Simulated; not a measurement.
# ScIr: the cost of one run

Program: an electronic-structure code. Level of theory: DFT PBE, scalar-relativistic, plane waves, PAW. These are calculated values, not measurements.

### 1 Starting point

The structure is cubic, space group Pm-3m (No. 221). The conventional cell has a = 3.206 Å, b = 3.206 Å, c = 3.206 Å, α = 90.00°, β = 90.00°, γ = 90.00°. Around Sc (site symmetry m-3m) lie 8 Ir at 2.78 Å. Ir (site symmetry m-3m) is surrounded by 8 Sc at 2.78 Å.

As a file:

```cif
data_structure
_symmetry_space_group_name_H-M 'P 1'
_symmetry_Int_Tables_number 1
_cell_length_a 3.2060
_cell_length_b 3.2060
_cell_length_c 3.2060
_cell_angle_alpha 90.000
_cell_angle_beta 90.000
_cell_angle_gamma 90.000
_cell_volume 32.95
loop_
_atom_site_label
_atom_site_type_symbol
_atom_site_fract_x
_atom_site_fract_y
_atom_site_fract_z
_atom_site_occupancy
Sc1 Sc 0.50000 0.50000 0.50000 1
Ir1 Ir 0.00000 0.00000 0.00000 1
```

The structure comes from the Crystallography Open Database.

### 2 Self-consistent density

The input, input.yaml:

```yaml
crystal:
  lattice:
    - [3.206, 0.0, 0.0]
    - [0.0, 3.206, 0.0]
    - [0.0, 0.0, 3.206]
  atoms:
    - { symbol: Sc, position: [0.5, 0.5, 0.5] }
    - { symbol: Ir, position: [0.0, 0.0, 0.0] }
basis:
  ecutwfc: 420
  fft_grid_basis: typed
kpoints:
  mp_grid: { grid: [10, 10, 10] }
hamiltonian:
  xc: pbe
  pseudopotentials: { kind: paw }
scf:
  occupations: { method: gaussian, width: 0.05 }
output:
  forces: true
  stress: true
  eigenvalues: true
  bader: true
  write_density: true
  volumetric_format: npy
  elf: true
```

The run is started by

```bash
dft run input.yaml --threads 1 --pin off --max-ram 2560MiB --backend cpu --events-out ev --progress --plain --runs-dir out
```

Q: Estimate wall time and peak memory on 1 thread of Arm Neoverse N1, shared host.

About 19 s, with a peak of 0.32 GiB.
